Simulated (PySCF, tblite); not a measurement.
# C₆H₁₃AsSi: geometry, infrared bands and NMR shifts

Wanted: the infrared bands and NMR shifts of C₆H₁₃AsSi (`C=C[SiH](C=C)[As](C)C`), by calculation.

The runs use tblite 0.8.0 and PySCF 2.14.0, with density-fitted response routines of our own; the level of theory stands in each step. All values are computed, except where a source is named. Atoms are numbered from 0 throughout.

## Step 1: The starting structure

21 atoms, charge 0, multiplicity 1; geometry from: force field or distance geometry start.

Bonds of the start (Å): C0–C1 1.35, C1–Si2 1.83, Si2–C3 1.85, C3–C4 1.32, Si2–As5 2.33, As5–C6 1.97, As5–C7 1.98, C0–H8 1.08, C0–H9 1.08, C1–H10 1.09, Si2–H11 1.48, C3–H12 1.08, C4–H13 1.10, C4–H14 1.09, C6–H15 1.09, C6–H16 1.11, C6–H17 1.10, C7–H18 1.12, C7–H19 1.11, C7–H20 1.10.

## Step 2: Relaxing the molecule with GFN2-xTB

Job settings and geometry (Å):

```
{"job": {"kind": "relax", "xc": "GFN2-xTB", "basis": "xTB"}, "charge": 0, "multiplicity": 1}
C      2.446900    -0.629000     1.398500
C      1.516100     0.345700     1.378100
Si     0.300500     0.472000     0.019400
C      1.167100     0.727400    -1.599700
C      1.952500     1.775900    -1.785500
As    -0.975200    -1.476000    -0.086200
C     -2.334400    -0.671300    -1.267000
C     -1.958300    -1.053000     1.573700
H      2.492700    -1.364100     0.602600
H      3.146700    -0.688800     2.219700
H      1.485000     1.063500     2.193500
H     -0.595600     1.620800     0.268800
H      1.029600    -0.012200    -2.369500
H      2.463800     1.902500    -2.747200
H      2.096800     2.531700    -1.015000
H     -1.918800    -0.561900    -2.272100
H     -3.218800    -1.338900    -1.300700
H     -2.649200     0.316000    -0.887100
H     -2.833600    -1.739100     1.662200
H     -2.322100    -0.007400     1.564800
H     -1.300800    -1.196900     2.448200
```

Launch:

```bash
$ OMP_NUM_THREADS=1 python probes_run.py task.json out
```

This one command runs all jobs of the session in turn.

What it wrote:

```text
step      E/eV     max force
  0    -638.55046    2.103
  1    -638.62902    1.413
  2    -638.66290    0.377
  3    -638.67826    0.294
  4    -638.69422    0.223
  5    -638.70062    0.205
  6    -638.70588    0.169
  7    -638.70990    0.218
  8    -638.71352    0.204
  9    -638.71659    0.231
 10    -638.71961    0.179
 11    -638.72223    0.102
 12    -638.72417    0.111
 13    -638.72598    0.138
 14    -638.72819    0.164
 15    -638.73079    0.131
 16    -638.73304    0.097
 17    -638.73459    0.083
 18    -638.73581    0.122
 19    -638.73704    0.125
 20    -638.73820    0.091
 21    -638.73905    0.085
 22    -638.73964    0.087
 23    -638.74019    0.096
 24    -638.74074    0.075
 25    -638.74120    0.048
 26    -638.74155    0.041
 27    -638.74189    0.048
 28    -638.74225    0.056
 29    -638.74260    0.039
 30    -638.74293    0.042
 31    -638.74327    0.046
 32    -638.74369    0.073
 33    -638.74421    0.082
 34    -638.74475    0.062
 35    -638.74527    0.055
 36    -638.74577    0.054
 37    -638.74630    0.071
 38    -638.74685    0.076
 39    -638.74730    0.055
 40    -638.74763    0.052
 41    -638.74788    0.044
 42    -638.74812    0.051
 43    -638.74840    0.059
 44    -638.74869    0.043
 45    -638.74896    0.039
 46    -638.74921    0.041
 47    -638.74950    0.049
 48    -638.74987    0.058
 49    -638.75031    0.047
 50    -638.75072    0.044
 51    -638.75105    0.038
 52    -638.75132    0.043
 53    -638.75164    0.046
 54    -638.75202    0.042
 55    -638.75239    0.046
 56    -638.75274    0.052
 57    -638.75319    0.063
 58    -638.75395    0.088
 59    -638.75512    0.111
 60    -638.75634    0.100
 61    -638.75714    0.057
 62    -638.75752    0.053
 63    -638.75762    0.065
 64    -638.75804    0.052
 65    -638.75856    0.060
 66    -638.75927    0.056
 67    -638.76016    0.063
 68    -638.76092    0.060
 69    -638.76161    0.065
 70    -638.76232    0.072
 71    -638.76300    0.094
 72    -638.76374    0.057
 73    -638.76457    0.055
 74    -638.76528    0.056
 75    -638.76576    0.060
 76    -638.76686    0.058
 77    -638.76756    0.057
 78    -638.76815    0.057
 79    -638.76870    0.060
 80    -638.76956    0.061
 81    -638.77074    0.088
 82    -638.77074    0.174
 83    -638.77309    0.091
 84    -638.77420    0.076
 85    -638.77628    0.062
 86    -638.77708    0.076
 87    -638.77826    0.072
 88    -638.77899    0.073
 89    -638.77999    0.076
 90    -638.78094    0.072
 91    -638.78186    0.079
 92    -638.78275    0.066
 93    -638.78341    0.052
 94    -638.78402    0.059
 95    -638.78461    0.051
 96    -638.78499    0.044
 97    -638.78543    0.032
 98    -638.78576    0.043
 99    -638.78609    0.054
100    -638.78647    0.060
101    -638.78693    0.051
102    -638.78734    0.048
103    -638.78767    0.034
104    -638.78790    0.030
105    -638.78810    0.031
106    -638.78835    0.025
107    -638.78853    0.025
108    -638.78865    0.026
109    -638.78878    0.025
110    -638.78895    0.026
111    -638.78914    0.026
112    -638.78931    0.032
113    -638.78945    0.030
114    -638.78958    0.024
115    -638.78973    0.024
116    -638.78989    0.030
117    -638.79005    0.035
118    -638.79020    0.037
119    -638.79037    0.070
120    -638.79057    0.039
121    -638.79078    0.039
122    -638.79094    0.023
123    -638.79099    0.023
124    -638.79105    0.019
125    -638.79112    0.018
126    -638.79121    0.019
127    -638.79130    0.025
128    -638.79142    0.026
129    -638.79159    0.035
130    -638.79182    0.041
131    -638.79207    0.035
132    -638.79226    0.023
133    -638.79238    0.022
134    -638.79249    0.023
135    -638.79261    0.024
136    -638.79275    0.024
137    -638.79289    0.022
138    -638.79303    0.025
139    -638.79316    0.026
140    -638.79328    0.021
141    -638.79339    0.025
142    -638.79349    0.022
143    -638.79358    0.020
144    -638.79365    0.020
145    -638.79371    0.020
146    -638.79375    0.015
147    -638.79379    0.015
148    -638.79382    0.011
149    -638.79386    0.012
150    -638.79390    0.014
151    -638.79395    0.017
152    -638.79402    0.022
153    -638.79411    0.021
154    -638.79422    0.019
155    -638.79434    0.022
156    -638.79448    0.032
157    -638.79469    0.043
158    -638.79501    0.052
159    -638.79549    0.055
160    -638.79615    0.063
161    -638.79693    0.079
162    -638.79771    0.068
163    -638.79753    0.166
164    -638.79882    0.105
165    -638.79953    0.063
166    -638.80043    0.049
167    -638.80151    0.080
168    -638.80192    0.062
169    -638.80265    0.050
170    -638.80347    0.047
171    -638.80381    0.114
172    -638.80450    0.082
173    -638.80497    0.060
174    -638.80587    0.143
175    -638.80638    0.084
176    -638.80732    0.076
177    -638.80861    0.133
178    -638.80886    0.148
179    -638.80998    0.054
180    -638.81046    0.132
181    -638.81102    0.100
182    -638.81175    0.066
183    -638.81251    0.103
184    -638.81306    0.058
185    -638.81340    0.095
186    -638.81251    0.176
187    -638.81402    0.041
188    -638.81428    0.038
189    -638.81462    0.097
190    -638.81489    0.022
191    -638.81496    0.022
192    -638.81511    0.024
193    -638.81517    0.023
194    -638.81528    0.023
195    -638.81538    0.025
196    -638.81549    0.027
197    -638.81562    0.028
198    -638.81576    0.023
199    -638.81590    0.034
200    -638.81605    0.041
201    -638.81619    0.040
202    -638.81640    0.035
203    -638.81673    0.038
204    -638.81710    0.045
205    -638.81745    0.051
206    -638.81781    0.055
207    -638.81819    0.119
208    -638.81854    0.058
209    -638.81880    0.035
210    -638.81895    0.022
211    -638.81901    0.029
212    -638.81906    0.015
213    -638.81910    0.015
214    -638.81913    0.013
215    -638.81917    0.014
216    -638.81921    0.015
217    -638.81926    0.017
218    -638.81931    0.017
219    -638.81936    0.016
220    -638.81939    0.015
221    -638.81943    0.014
222    -638.81948    0.012
223    -638.81953    0.013
224    -638.81958    0.013
225    -638.81962    0.020
226    -638.81968    0.024
227    -638.81976    0.020
228    -638.81986    0.019
229    -638.81997    0.024
230    -638.82009    0.023
231    -638.82022    0.024
232    -638.82035    0.026
233    -638.82045    0.021
234    -638.82051    0.014
235    -638.82056    0.016
236    -638.82060    0.014
237    -638.82063    0.012
238    -638.82065    0.009
```

Step by step: (not every step is listed)

```csv
step,energy from step 0 (eV),largest force (eV/Å)
0,0.0000,2.1030
1,-0.0786,1.4132
2,-0.1124,0.3766
3,-0.1278,0.2938
4,-0.1438,0.2230
5,-0.1502,0.2045
6,-0.1554,0.1695
7,-0.1594,0.2179
8,-0.1631,0.2039
30,-0.1925,0.0418
52,-0.2009,0.0434
74,-0.2148,0.0561
96,-0.2345,0.0437
118,-0.2397,0.0367
140,-0.2428,0.0212
162,-0.2473,0.0676
184,-0.2626,0.0581
206,-0.2673,0.0552
228,-0.2694,0.0193
233,-0.2700,0.0211
234,-0.2700,0.0145
235,-0.2701,0.0162
236,-0.2701,0.0138
237,-0.2702,0.0124
238,-0.2702,0.0088
```

Close pairs (by a distance rule), those that changed most:

```
  bond  before (Å)  after (Å)  change (Å)
C1–Si2       1.827      1.893      +0.066
Si2–C3       1.854      1.890      +0.036
 C0–C1       1.348      1.322      -0.026
C7–H18       1.116      1.091      -0.025
C6–H16       1.109      1.091      -0.018
C7–H19       1.107      1.089      -0.018
C4–H13       1.097      1.080      -0.016
C6–H17       1.104      1.089      -0.014
```

The final coordinates are the input of the step that follows.

## Step 3: Vibrational analysis with GFN2-xTB

Job settings and geometry (Å):

```
{"job": {"kind": "ir", "xc": "GFN2-xTB", "basis": "xTB"}, "charge": 0, "multiplicity": 1}
C      2.114838    -1.064214     1.916685
C      1.919014     0.141179     1.410718
Si     0.559161     0.522372     0.150126
C      1.380611     0.885804    -1.512870
C      1.156517     1.962181    -2.248352
As    -0.828376    -1.352398    -0.090522
C     -2.078419    -0.524753    -1.371560
C     -1.907810    -1.031120     1.532342
H      1.487987    -1.901172     1.627599
H      2.894979    -1.288326     2.629031
H      2.568634     0.949474     1.721069
H     -0.120319     1.765768     0.593034
H      2.051419     0.125421    -1.900010
H      1.616178     2.120696    -3.213142
H      0.498602     2.746990    -1.910404
H     -1.588414    -0.375881    -2.332989
H     -2.940236    -1.173912    -1.530070
H     -2.436235     0.439408    -1.012704
H     -2.763853    -1.706962     1.548980
H     -2.277675    -0.007177     1.565047
H     -1.315523    -1.216436     2.427521
```

What it wrote:

```text
mode    cm-1     km/mol
  1      28.9      0.24
  2      35.9      0.15
  3      62.1      0.16
  4      80.4      0.46
  5     103.8      0.62
  6     128.6      2.66
  7     145.4      0.45
  8     161.1      0.44
  9     169.7      0.26
 10     192.5      0.44
 11     225.0      0.82
 12     278.3      0.24
 13     320.3      0.97
 14     404.0      5.95
 15     472.7     12.48
 16     498.2     14.94
 17     569.4     31.18
 18     573.4     36.12
 19     604.2    211.35
 20     638.7    138.53
 21     686.9    102.07
 22     730.5    128.48
 23     764.3      3.18
 24     810.6      1.16
 25     824.8     54.61
 26     853.9     58.62
 27     912.8     18.76
 28     916.6     14.40
 29     996.9     16.39
 30    1001.2      8.26
 31    1017.9     11.65
 32    1022.5     12.01
 33    1257.6      3.00
 34    1265.6      0.84
 35    1312.1      0.67
 36    1323.3      2.50
 37    1410.9      2.02
 38    1420.1      0.93
 39    1461.0      0.03
 40    1468.5      4.61
 41    1468.8      1.41
 42    1474.4      1.73
 43    1662.8     13.51
 44    1669.1      2.24
 45    2056.2    354.08
 46    2969.3     16.93
 47    2973.8     81.66
 48    2976.8      3.86
 49    2981.2     42.45
 50    2991.2     47.83
 51    2993.9     15.15
 52    3005.0     42.41
 53    3007.5     41.39
 54    3034.6     44.68
 55    3062.8     53.70
 56    3072.8     70.02
 57    3094.3     44.76
```

The strongest bands and the atoms that carry them (share of the mass-weighted mode):

| cm⁻¹ | km/mol | atoms |
| --- | --- | --- |
| 604 | 211.3 | H11 79 % |
| 639 | 138.5 | H11 79 % |
| 687 | 102.1 | Si2 33 %, C3 27 %, C1 13 % |
| 730 | 128.5 | Si2 43 %, C1 19 %, C3 11 % |
| 854 | 58.6 | H15 21 %, H20 20 %, H17 16 %, H19 15 % |
| 2056 | 354.1 | H11 97 % |
| 2974 | 81.7 | H16 61 %, H17 16 %, H18 12 % |
| 3073 | 70.0 | H9 87 % |

## Step 4: Nuclear shieldings: PBE0/pcSseg-1

The job, as its differences from that of step 3:

```diff
@@ -1,2 +1,2 @@
-{"job": {"kind": "ir", "xc": "GFN2-xTB", "basis": "xTB"}, "charge": 0, "multiplicity": 1}
+{"job": {"kind": "nmr", "xc": "PBE0", "basis": "pcSseg-1"}, "charge": 0, "multiplicity": 1}
 C      2.114838    -1.064214     1.916685
```

Method: GIAO PBE0/pcSseg-1 NMR shielding, non-relativistic, gas phase.

What it wrote:

```text
coarse grid: 76960 points
cycle   1  E = -2760.7560218924  dE = -3.112e-01  |g| = 8.310e-01  |ddm| = 4.189e+00
cycle   2  E = -2760.7400140297  dE =  1.601e-02  |g| = 7.410e-01  |ddm| = 9.211e-01
cycle   3  E = -2760.8315511699  dE = -9.154e-02  |g| = 1.254e-01  |ddm| = 6.281e-01
cycle   4  E = -2760.8349337464  dE = -3.383e-03  |g| = 4.751e-02  |ddm| = 1.716e-01
cycle   5  E = -2760.8355177061  dE = -5.840e-04  |g| = 1.246e-02  |ddm| = 4.781e-02
cycle   6  E = -2760.8355587098  dE = -4.100e-05  |g| = 3.289e-03  |ddm| = 1.505e-02
cycle   7  E = -2760.8355616051  dE = -2.895e-06  |g| = 9.346e-04  |ddm| = 4.224e-03
final grid: 162088 points
cycle   8  E = -2760.8355953335  dE = -2.330e-08  |g| = 1.185e-03  |ddm| = 3.263e-03
cycle   9  E = -2760.8355948826  dE =  4.510e-07  |g| = 1.750e-03  |ddm| = 2.629e-03
cycle  10  E = -2760.8355956957  dE = -8.131e-07  |g| = 2.570e-04  |ddm| = 1.588e-03
cycle  11  E = -2760.8355957129  dE = -1.724e-08  |g| = 2.838e-05  |ddm| = 2.333e-04
cycle  12  E = -2760.8355957131  dE = -1.355e-10  |g| = 7.204e-06  |ddm| = 2.660e-05
converged SCF energy = -2760.8355957131

GIAO shielding tensors (ppm)
atom      isotropic    diamagn.    paramagn.     s11        s22        s33       span
  0 C       43.822     255.447    -211.625    -78.173     46.651    162.987    241.159
  1 C       43.602     262.870    -219.268    -74.855     32.435    173.228    248.083
  2 Si     351.614     884.037    -532.423    313.385    352.976    388.481     75.096
  3 C       41.978     263.730    -221.752    -74.704     30.525    170.113    244.817
  4 C       45.470     253.626    -208.155    -78.185     52.309    162.287    240.472
  5 As    1675.718    2880.487   -1204.769   1515.439   1682.744   1828.970    313.531
  6 C      179.898     249.902     -70.005    164.143    185.038    190.511     26.368
  7 C      177.788     249.667     -71.879    163.635    178.269    191.459     27.823
  8 H       25.363      33.923      -8.560     21.967     23.312     30.809      8.841
  9 H       25.289      28.243      -2.954     22.895     24.443     28.531      5.636
 10 H       25.049      30.618      -5.569     23.656     24.357     27.132      3.476
 11 H       26.934      32.366      -5.432     24.428     25.014     31.358      6.930
 12 H       25.352      32.653      -7.301     22.036     25.161     28.859      6.822
 13 H       25.341      28.321      -2.980     21.854     24.699     29.471      7.616
 14 H       25.497      32.354      -6.857     21.229     24.884     30.378      9.148
 15 H       30.855      31.607      -0.753     24.935     28.264     39.364     14.429
 16 H       30.556      29.868       0.688     24.884     27.335     39.449     14.566
 17 H       30.728      32.153      -1.425     25.471     28.515     38.197     12.725
 18 H       30.539      29.651       0.888     25.011     27.134     39.472     14.461
 19 H       30.712      31.776      -1.064     25.177     28.694     38.265     13.087
 20 H       30.689      31.187      -0.498     24.713     28.341     39.013     14.300
```

It took 2.2 min on 1 thread of Intel Xeon at 2.50GHz, shared host; peak memory 1 GiB.

The references, computed at this level on geometries of the same kind, shield at (ppm): 1H TMS 31.72, 13C TMS 186.9, 29Si TMS 349.2, 75As AsH3 1989. Their shielding less the atom's gives the shift. The references are single molecules in the gas phase. Shifts against hydride references such as AlH4− lie on their own scale. Atoms listed in one row are averaged.

| atoms | environment | σ (ppm) | δ (ppm) |
| --- | --- | --- | --- |
| C1, C3 | alkene CH | 42.8 | 144.1 |
| C0, C4 | terminal =CH2 carbon | 44.6 | 142.3 |
| C6, C7 | methyl carbon bonded to As | 178.8 | 8.1 |
| H10, H12 | hydrogen on an alkene CH | 25.20 | 6.52 |
| H9, H13 | hydrogen on a terminal =CH2 carbon | 25.32 | 6.40 |
| H8, H14 | hydrogen on a terminal =CH2 carbon | 25.43 | 6.29 |
| H11 | hydrogen on a silicon bonded to 2 C, As | 26.93 | 4.78 |
| H15, H16, H17, H18, H19, H20 | hydrogen on a methyl carbon bonded to As | 30.68 | 1.04 |
| Si2 | silicon bonded to 2 C, As, H | 351.6 | -2.5 |
| As5 | arsenic bonded to 2 C, Si | 1676 | 313 |

Charges from the same density, by scheme (e):

| atoms | Mulliken | IAO | Hirshfeld | ESP fit |
| --- | --- | --- | --- | --- |
| C0, C4 | -0.16 | -0.28 | -0.09 | -0.24 |
| C1, C3 | -0.50 | -0.41 | -0.14 | -0.39 |
| Si2 | 0.88 | 0.68 | 0.28 | 0.60 |
| As5 | -0.26 | 0.25 | 0.12 | -0.22 |
| C6, C7 | -0.41 | -0.60 | -0.17 | -0.21 |

Mayer bond orders: C0–C1 1.99, C1–Si2 0.88, Si2–C3 0.88, C3–C4 1.99, Si2–As5 0.89, As5–C6 1.02, As5–C7 1.01.

## Step 5: Results

| quantity | value |
| --- | --- |
| strongest single infrared mode (GFN2-xTB) | 2056 cm⁻¹, 354 km/mol |
| zero-point energy (GFN2-xTB) | 102.4 kcal/mol |
| 13C shifts against TMS (PBE0/pcSseg-1, means over atoms taken as alike) | 144.1, 142.3, 8.1 ppm |
| 1H shifts against TMS (PBE0/pcSseg-1, means over atoms taken as alike) | 6.52, 6.40, 6.29, 4.78, 1.04 ppm |
| 29Si shifts against TMS (PBE0/pcSseg-1) | -2.5 ppm |
| 75As shifts against AsH3 (PBE0/pcSseg-1) | 313 ppm |

Relaxing lowered the energy by 0.270 eV in 238 steps; the close pair that moved most is C1–Si2, from 1.827 to 1.893 Å. All 57 modes are real, so the xTB geometry is a minimum. The strongest single mode, at 2056 cm⁻¹, moves mainly H11. Unscaled tight-binding wavenumbers are off by several per cent, some by more. Its intensities can rank the bands wrongly. C1, C3 (mean) (alkene CH) lies farthest downfield among carbon, at 144.1 ppm; the olefinic region. H10, H12 (mean) (hydrogen on an alkene CH) lies farthest downfield among hydrogen, at 6.52 ppm; attached to an sp2 carbon and in the plane of the double bond. At PBE0/pcSseg-1: The widest tensor belongs to As5: span 314 ppm, with a paramagnetic part of -1205 ppm. Spin-orbit coupling is left out, which matters for shieldings and couplings at and beside the heavy atoms.
